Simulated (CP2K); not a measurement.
**GeH2 (SMILES [GeH2]): levels of theory compared**

Aim: a comparison of 3 runs (PBE0/TZV2P-MOLOPT-PBE0-GTH, PM6, GFN2-xTB) of GeH2. 

Program for the calculation: CP2K 2026.2.

## 1. The structure to begin with

The species is GeH2 (3 atoms), meant as a singlet with charge 0. SMILES: `[GeH2]`. The Ge1–H3 distance was set to 1.834 Å, away from the relaxed value.

Bond lengths: Ge1–H2 1.595 Å. A long bond or contact: Ge1–H3 1.834 Å.

## 2. A single-point energy at PBE0/TZV2P-MOLOPT-PBE0-GTH (core potential) (run 1)

File molecule.xyz:

```xyz
3

Ge    -0.623680     0.638169    -0.266460
H      0.729420     0.976669     0.506240
H     -0.212900    -1.148700    -0.245300
```

File run.inp:

```
&GLOBAL
  PROJECT run
  RUN_TYPE ENERGY
  PRINT_LEVEL MEDIUM
&END

&FORCE_EVAL
  METHOD QS
  &DFT
    BASIS_SET_FILE_NAME BASIS_MOLOPT_UZH
    BASIS_SET_FILE_NAME BASIS_ADMM_UZH
    POTENTIAL_FILE_NAME POTENTIAL_UZH
    &QS
      METHOD GPW
      EPS_DEFAULT 1.0E-10
    &END
    &MGRID
      CUTOFF 400
      REL_CUTOFF 50
      NGRIDS 4
    &END
    &POISSON
      PERIODIC NONE
      POISSON_SOLVER MULTIPOLE
    &END
    &SCF
      SCF_GUESS ATOMIC
      EPS_SCF 1.0E-06
      MAX_SCF 30
      &OT
        MINIMIZER CG
        PRECONDITIONER FULL_ALL
      &END
      &OUTER_SCF
        EPS_SCF 1.0E-06
        MAX_SCF 5
      &END
    &END
    &XC
      &XC_FUNCTIONAL
        &PBE
          SCALE_X 0.75
          SCALE_C 1.0
        &END
      &END
      &HF
        FRACTION 0.25
        &SCREENING
          EPS_SCHWARZ 1.0E-09
        &END
        &MEMORY
          MAX_MEMORY 1050
        &END
      &END
    &END
    &AUXILIARY_DENSITY_MATRIX_METHOD
      ADMM_TYPE ADMMS
      EXCH_CORRECTION_FUNC PBEX
    &END
    &PRINT
      &MOMENTS
        PERIODIC F
        REFERENCE COM
        MAX_MOMENT 1
      &END
      &MO_CUBES
        NLUMO 1
        NHOMO -1
        WRITE_CUBE F
      &END
      &HIRSHFELD OFF
      &END
    &END
  &END
  &SUBSYS
    &CELL
      ABC 8.4 9.1 7.8
      PERIODIC NONE
    &END
    &TOPOLOGY
      COORD_FILE_NAME molecule.xyz
      COORD_FILE_FORMAT XYZ
      &CENTER_COORDINATES
      &END
    &END
    &KIND Ge
      BASIS_SET ORB TZV2P-MOLOPT-PBE0-GTH-q4
      BASIS_SET AUX_FIT admm-tzp-q4
      POTENTIAL GTH-PBE0-q4
    &END
    &KIND H
      BASIS_SET ORB TZV2P-MOLOPT-PBE0-GTH-q1
      BASIS_SET AUX_FIT admm-tzp-q1
      POTENTIAL GTH-PBE0-q1
    &END
  &END
&END
```

The run is started by

```console
OMP_NUM_THREADS=1 cp2k.psmp -i run.inp > run.out 2>&1
```

Output:

```text
CP2K| version string:                                       CP2K version 2026.2
[...]
 GLOBAL| Method name                                                        CP2K
[...]
 GLOBAL| Run type                                                         ENERGY
[...]
 DFT| Spin restricted Kohn-Sham (RKS) calculation                            RKS
 DFT| Multiplicity                                                             1
[...]
 DFT| Charge                                                                   0
[...]
 FUNCTIONAL| PBE:
 QS| Method:                                                                 GPW
[...]
 QS| Density cutoff [a.u.]:                                                200.0
[...]
 QS| Relative density cutoff [a.u.]:                                        25.0
[...]
                             - Atoms:                                          3
[...]
                             - Spherical basis functions:                     57
[...]
 Number of electrons:                                                          6
[...]
     1 OT CG       0.15E+00    2.5     0.30364833        -4.2558738353 -4.26E+00
[...]
    22 OT CG       0.63E-01    2.0     0.00000063        -5.0021837522 -1.09E-11
  *** SCF run converged in    22 steps ***
[...]
  Overlap energy of the core charge distribution:               0.00000016009975
  Self energy of the core charge distribution:                -11.28712139483446
  Core Hamiltonian energy:                                      2.73057636926899
  Hartree energy:                                               5.28047679231421
  Exchange-correlation energy:                                 -1.33532912089686
  Hartree-Fock Exchange energy:                                -0.39078655814867
  Total energy:                                                -5.00218375219703
[...]
                     Mulliken Population Analysis
 #  Atom  Element  Kind  Atomic population                           Net charge
       1     Ge       1          3.929368                              0.070632
       2     H        2          1.022022                             -0.022022
       3     H        2          1.048610                             -0.048610
 # Total charge                              6.000000                  0.000000
[...]
  Dipole moment [Debye]
    X= -0.1461221E+00 Y=  0.6435165E+00 Z= -0.1265419E-02  Total=      0.6598990
[...]
 HOMO - LUMO gap [eV] :    3.926661
 ENERGY| Total FORCE_EVAL ( QS ) energy [hartree]             -5.002183752197030
[...]
```

Run time: 78 s. Hardware: 1 thread of Intel Xeon at 2.60GHz (Ice Lake), shared host; peak memory 0.69 GiB.

## 3. The energy at PM6 (run 2)

File mol.inp:

```
&FORCE_EVAL
  METHOD QUICKSTEP
  &DFT
    CHARGE 0
    MULTIPLICITY 1
    # Quickstep
    &QS
      METHOD PM6
      EPS_DEFAULT 1.0E-10
      &SE
        &COULOMB
          CUTOFF [angstrom] 50
          RC_RANGE [angstrom] 0
        &END COULOMB
        &EXCHANGE
          CUTOFF [angstrom] 50
          RC_RANGE [angstrom] 0
        &END EXCHANGE
      &END SE
    &END QS
    &POISSON
      PERIODIC NONE
      POISSON_SOLVER ANALYTIC
    &END POISSON
    &SCF
      SCF_GUESS ATOMIC
      EPS_SCF 1.0E-07
      MAX_SCF 150
      ADDED_MOS 2
      &DIAGONALIZATION
        ALGORITHM STANDARD
      &END DIAGONALIZATION
      &MIXING
        METHOD DIRECT_P_MIXING
        ALPHA 0.4
      &END MIXING
    &END SCF
    &PRINT
      &MOMENTS
        PERIODIC F
        REFERENCE COM
        MAX_MOMENT 1
      &END MOMENTS
      &MO ON
        ENERGIES T
        OCCUPATION_NUMBERS T
        NDIGITS 6
        &EACH
          QS_SCF 0
        &END EACH
        ADD_LAST NUMERIC
      &END MO
      &HIRSHFELD OFF
      &END HIRSHFELD
    &END PRINT
  &END DFT
  # atoms, cell and kinds
  &SUBSYS
    # vacuum box
    &CELL
      ABC [angstrom] 13.4 14.1 12.8
      PERIODIC NONE
    &END CELL
    &COORD
      UNIT bohr
      Ge    -1.1785844     1.2059646    -0.5035364
      H      1.3784040     1.8456369     0.9566550
      H     -0.4023227    -2.1707284    -0.4635498
    &END COORD
    &TOPOLOGY
      &CENTER_COORDINATES
      &END CENTER_COORDINATES
    &END TOPOLOGY
  &END SUBSYS
&END FORCE_EVAL

&GLOBAL
  PROJECT_NAME mol
  RUN_TYPE ENERGY
  PRINT_LEVEL MEDIUM
&END GLOBAL
```

The run is started by

```console
OMP_NUM_THREADS=1 cp2k.psmp mol.inp > mol.out
```

Output:

```text
CP2K| version string:                                       CP2K version 2026.2
[...]
 GLOBAL| Method name                                                        CP2K
[...]
 GLOBAL| Run type                                                         ENERGY
[...]
                             - Atoms:                                          3
[...]
                             - Spherical basis functions:                      6
[...]
 Number of electrons:                                                          6
[...]
     1 P_Mix/Diag. 0.40E+00    0.0     0.91591631        -2.8200902018 -2.82E+00
[...]
    17 DIIS/Diag.  0.26E-07    0.0     0.00000002        -3.8179541810 -1.73E-14
  *** SCF run converged in    17 steps ***
  Core-core repulsion energy [eV]:                             61.01440891179045
  Core Hamiltonian energy [eV]:                              -148.62157464515406
  Two-electron integral energy [eV]:                          -32.56930206411832
  Electronic energy [eV]:                                    -164.90622567721320
  Total energy [eV]:                                         -103.89181676542275
  Atomic reference energy [eV]:                               107.56631478207296
  Heat of formation [kcal/mol]:                                84.73594398479347
[...]
 SE_DIPOLE| Moment [Debye]         -1.73792579       0.91581897      -0.83991944
 SE_DIPOLE| Derivative [a.u.]       0.00000000       0.00000000       0.00000000
 ENERGY| Total FORCE_EVAL ( QS ) energy [hartree]             -3.817954180981174
[...]
```

Run time: 0.95 s. Hardware: 1 thread of Intel Xeon at 2.60GHz (Ice Lake), shared host; peak memory 0.18 GiB.

## 4. The energy at GFN2-xTB (run 3)

molecule.xyz is that of step 2.

File gas.inp:

```
&GLOBAL
  PROJECT_NAME gas
  RUN_TYPE ENERGY
  PRINT_LEVEL MEDIUM
&END
&FORCE_EVAL
  METHOD Quickstep
  &DFT
    &QS
      METHOD XTB
      EPS_DEFAULT 1.0E-10
      &XTB
        GFN_TYPE TBLITE
        &TBLITE
          METHOD GFN2
        &END
        CHECK_ATOMIC_CHARGES F
      &END
    &END
    &POISSON
      PERIODIC NONE
      POISSON_SOLVER ANALYTIC
    &END
    &SCF
      SCF_GUESS ATOMIC
      EPS_SCF 1.0E-07
      MAX_SCF 150
      ADDED_MOS 2
      &DIAGONALIZATION
        ALGORITHM STANDARD
      &END
      &MIXING
        METHOD DIRECT_P_MIXING
        ALPHA 0.4
      &END
      &SMEAR ON
        METHOD FERMI_DIRAC
        ELECTRONIC_TEMPERATURE [K] 300
      &END
    &END
    &PRINT
      &MOMENTS
        PERIODIC F
        REFERENCE COM
        MAX_MOMENT 1
      &END
      &MO ON
        ENERGIES T
        OCCUPATION_NUMBERS T
        NDIGITS 6
        &EACH
          QS_SCF 0
        &END
        ADD_LAST NUMERIC
      &END
      &HIRSHFELD OFF
      &END
    &END
  &END
  &SUBSYS
    &CELL
      ABC 9.4 10.1 8.8
      PERIODIC NONE
    &END
    &TOPOLOGY
      COORD_FILE_NAME molecule.xyz
      COORD_FILE_FORMAT XYZ
      &CENTER_COORDINATES
      &END
    &END
  &END
&END
```

The run is started by

```console
OMP_NUM_THREADS=1 cp2k.psmp -i gas.inp > gas.out 2>&1
```

Output:

```text
CP2K| version string:                                       CP2K version 2026.2
[...]
 GLOBAL| Method name                                                        CP2K
[...]
 GLOBAL| Run type                                                         ENERGY
[...]
                             - Atoms:                                          3
[...]
                             - Spherical basis functions:                     11
[...]
 Number of electrons:                                                          6
[...]
  *** SCF run converged in    10 steps ***
[...]
  Fermi energy:                                                -0.32109898787395
[...]
 TB_DIPOLE| Moment [Debye]         -1.06588672       1.35008158      -0.42608681
 TB_DIPOLE| Derivative [a.u.]       0.00000000       0.00000000       0.00000000
[...]
 ENERGY| Total FORCE_EVAL ( QS ) energy [hartree]             -2.914250211418675
[...]
```

Wall time 0.95 s (1 thread of Intel Xeon at 2.60GHz (Ice Lake), shared host); peak memory 0.19 GiB.

## 5. The series

```csv
run,level,core potential,scheme,energy (Eh),dipole moment (D),HOMO energy (eV),LUMO energy (eV),wall time
1,PBE0/TZV2P-MOLOPT-PBE0-GTH (core potential),GTH-PBE0,GPW,-5.002184,0.66,-6.95,-3.03,78 s
2,PM6,–,–,-3.817954,2.14,-8.42,-1.89,0.95 s
3,GFN2-xTB,–,–,-2.914250,1.77,-10.46,-7.81,0.95 s
```

## 6. Results

| quantity | value |
| --- | --- |
| run 3: total energy | -2.91425 Eh |
| run 3: dipole moment (from atomic charges alone) | 1.77 D |
| run 3: HOMO energy | -10.46 eV |
| run 3: LUMO energy | -7.81 eV |
| run 3: HOMO–LUMO gap | 2.65 eV |
| run 3: dispersion energy | -2.54 kJ/mol |

**Reading.** The dipole moment (its size) runs from 0.66 D (PBE0/TZV2P-MOLOPT-PBE0-GTH) to 2.14 D (PM6). The two ends differ in method and basis and Hamiltonian and core potential. Some of these are taken from atomic charges alone. The HOMO–LUMO gap runs from 2.65 eV (GFN2-xTB) to 6.52 eV (PM6). Force-field and semi-empirical energies have zeros of their own, so their totals don't compare. All runs together took 80 s, the longest 78 s.
